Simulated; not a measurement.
**C2HCl2Si (SMILES C#C[Si](Cl)Cl), step by step**

We compute a series of 124 runs (U-wB97X-V/def2-SVP, wB97X-V/def2-SVP, UPBE/def2-SVP, PBE/def2-SVP, UB3LYP/def2-SVP, B3LYP/def2-SVP, UHF/def2-SVP, HF/def2-SVP, and more) of C2HCl2Si and its partners. 

Program for the calculation: unnamed code.

## (1) The system as given

The species is C2HCl2Si (6 atoms), meant as a doublet with charge 0. SMILES: `C#C[Si](Cl)Cl`. The shape is that of a PBE0-D4/def2-TZVP optimisation. The run starts from this shape.

Bond lengths: C1–C2 1.208 Å, C2–Si3 1.804 Å, Si3–Cl4 2.043 Å, Si3–Cl5 2.043 Å, C1–H6 1.066 Å. Angles: C1–C2–Si3 172.9°, C2–Si3–Cl4 109.7°, C2–Si3–Cl5 109.7°, Cl4–Si3–Cl5 110.2°, C2–C1–H6 179.0°.

## (2) A geometry optimisation at U-wB97X-V/def2-SVP (paw set gaussian, start density atoms) (run 1)

Input file input.yaml:

```yaml
crystal:
  periodic: [false, false, false]
  atoms:
    - symbol: C
      position_ang: [1.324500, 0.483500, 1.111500]
    - symbol: C
      position_ang: [0.521500, 0.095400, 0.297200]
    - symbol: Si
      position_ang: [-0.504400, -0.583800, -1.021800]
    - symbol: Cl
      position_ang: [-1.914000, -1.830600, -0.226100]
    - symbol: Cl
      position_ang: [-1.406000, 0.937000, -2.046300]
    - symbol: H
      position_ang: [2.020400, 0.834500, 1.839400]
basis:
  gaussian:
    orbitals: def2-SVP
relax: {}
hamiltonian:
  xc: {name: wB97X-V}
magnetization:
  spin_polarized: true
  initial_magnetization: 1
total_charge: 0
```

The run is started by

```console
$ dft run input.yaml --threads 1 --pin off --max-ram 3480MiB --events-out events.jsonl --progress --plain --runs-dir runs
```

Standard output:

```text
Warning: RAYON_NUM_THREADS=1 ignored (pool sized by the plan → 1); use --threads N
The last accepted step is kept in runs//last_step.txt (removed where the run ends without a failure and the disk answers)
[... 75 lines left out ...]
Total energy: -34995.15696316 eV, -1286.0482978268 hartree
[... 6 lines left out ...]
Dipole moment:     0.374672     0.045963     0.174459 e Å
```

It took 2 min on 1 thread of Arm Neoverse V2, shared host; peak memory 0.4 GiB.

Steps, from the record of the run:

```csv
step,energy from the first frame kept (eV),largest force (eV/Å)
1,0.0000,0.4910
2,-0.0164,0.2690
3,-0.0177,0.0719
4,-0.0179,0.0359
5,-0.0179,0.0529
6,-0.0181,0.0404
7,-0.0182,0.0036
```

After the run. Bond lengths: C1–C2 1.216 Å, C2–Si3 1.825 Å, Si3–Cl4 2.059 Å, Si3–Cl5 2.059 Å, C1–H6 1.079 Å. Angles: C1–C2–Si3 174.6°, C2–Si3–Cl4 109.3°, C2–Si3–Cl5 109.3°, Cl4–Si3–Cl5 109.8°, C2–C1–H6 179.2°.

## (3) The singlet cation: a structure relaxation at wB97X-V/def2-SVP (paw set gaussian, start density atoms) (run 2)

Input file input.yaml:

```yaml
crystal:
  periodic: [false, false, false]
  atoms:
    - {symbol: C, position_ang: [1.324500, 0.483500, 1.111500]}
    - {symbol: C, position_ang: [0.521500, 0.095400, 0.297200]}
    - {symbol: Si, position_ang: [-0.504400, -0.583800, -1.021800]}
    - {symbol: Cl, position_ang: [-1.914000, -1.830600, -0.226100]}
    - {symbol: Cl, position_ang: [-1.406000, 0.937000, -2.046300]}
    - {symbol: H, position_ang: [2.020400, 0.834500, 1.839400]}
basis:
  gaussian:
    orbitals: def2-SVP
total_charge: 1
hamiltonian:
  xc: {name: wB97X-V}
relax: {}
```

The run is started by

```console
$ dft run input.yaml --threads 1 --pin off --max-ram 3480MiB --events-out events.jsonl --progress --plain --runs-dir runs
```

Standard output:

```text
Warning: RAYON_NUM_THREADS=1 ignored (pool sized by the plan → 1); use --threads N
[... 1 set-up line as earlier in the session ...]
[... 68 lines left out ...]
Total energy: -34987.65585497 eV, -1285.7726371852 hartree
[... 6 lines left out ...]
Dipole moment:     0.523575     0.190478     0.435770 e Å
```

It took 66 s on 1 thread of Arm Neoverse V2, shared host; peak memory 0.26 GiB.

Step by step:

```csv
step,energy from the first frame kept (eV),largest force (eV/Å)
1,0.0000,4.2576
2,-0.7635,2.3575
3,-1.0708,1.1216
4,-1.1928,0.4464
5,-1.1948,0.0189
6,-1.1949,0.0033
```

After the run. Bond lengths: C1–C2 1.218 Å, C2–Si3 1.751 Å, Si3–Cl4 1.965 Å, Si3–Cl5 1.965 Å, C1–H6 1.085 Å. Angles: C1–C2–Si3 180.0°, C2–Si3–Cl4 120.9°, C2–Si3–Cl5 120.9°, Cl4–Si3–Cl5 118.1°, C2–C1–H6 180.0°.

Runs 3 to 73 aren't shown in full; the table further down has their settings and results.

## (4) The H atom: a single-point energy at UPBE0-D4/def2-SVP (paw set gaussian, start density atoms) (run 74)

Input file input.yaml:

```yaml
basis:
  gaussian: {orbitals: def2-SVP}
crystal:
  periodic: [false, false, false]
  atoms:
    - symbol: H
      position_ang: [2.020400, 0.834500, 1.839400]
magnetization: {spin_polarized: true, initial_magnetization: 1}
hamiltonian: {xc: {name: PBE0}, dispersion: d4}
```

Run the same way, it converges to -0.50029 Eh (log not shown).

Runs 75 to 123 aren't shown in full; the table further down has their settings and results.

## (5) C2HClSi: a single-point energy at BLYP/def2-SVP (paw set gaussian, start density atoms) (run 124)

Input file in.yaml:

```yaml
crystal:
  periodic: [false, false, false]
  atoms:
    - {symbol: C, position_ang: [1.307608, 0.504655, 1.083795]}
    - {symbol: C, position_ang: [0.546682, 0.102222, 0.219445]}
    - {symbol: Si, position_ang: [-0.557724, -0.719096, -1.032032]}
    - {symbol: Cl, position_ang: [-1.318113, 1.005004, -1.935685]}
    - {symbol: H, position_ang: [1.977547, 0.873814, 1.844476]}
basis:
  gaussian:
    orbitals: def2-SVP
hamiltonian:
  xc: {name: BLYP}
```

The run is started by

```console
$ dft run in.yaml --threads 1 --pin off --max-ram 3480MiB --events-out events.jsonl --progress --plain --runs-dir runs
```

Standard output:

```text
Warning: RAYON_NUM_THREADS=1 ignored (pool sized by the plan → 1); use --threads N
Functional definition: BLYP
  name "BLYP"
  parameter beta = 0.0042
  parameter a = 0.04918
  parameter b = 0.132
  parameter c = 0.2533
  parameter d = 0.349
  exchange = b88_x(beta = beta)
  correlation = lyp_c(a = a, b = b, c = c, d = d)
765 factors; their error is unknown
mean field evaluation 1: about -22473.1158 eV, gradient 4.7e1 eV
mean field evaluation 2: about -22407.7739 eV, gradient 1.3e2 eV
mean field evaluation 4: about -22476.8458 eV, gradient 3.5e1 eV
mean field evaluation 8: about -22480.0681 eV, gradient 1.3e-1 eV
mean field evaluation 16: about -22480.0178 eV, gradient 3.8e-5 eV
mean field -22480.01778836 eV, -826.1254162188 hartree, gradient 3.9e-5 eV, S^2 0.000000; 0 other end points of the search recorded, 0 dependent functions left out
reference -22480.01807152 eV, -826.1254266249 hartree; 22, 22 occupied and 47, 47 virtual orbitals, 765 factors
Total energy: -22480.01807152 eV, -826.1254266249 hartree
```

It took 0.88 s on 1 thread of Arm Neoverse V2, shared host.

(Part 1 of 2 ends here.)
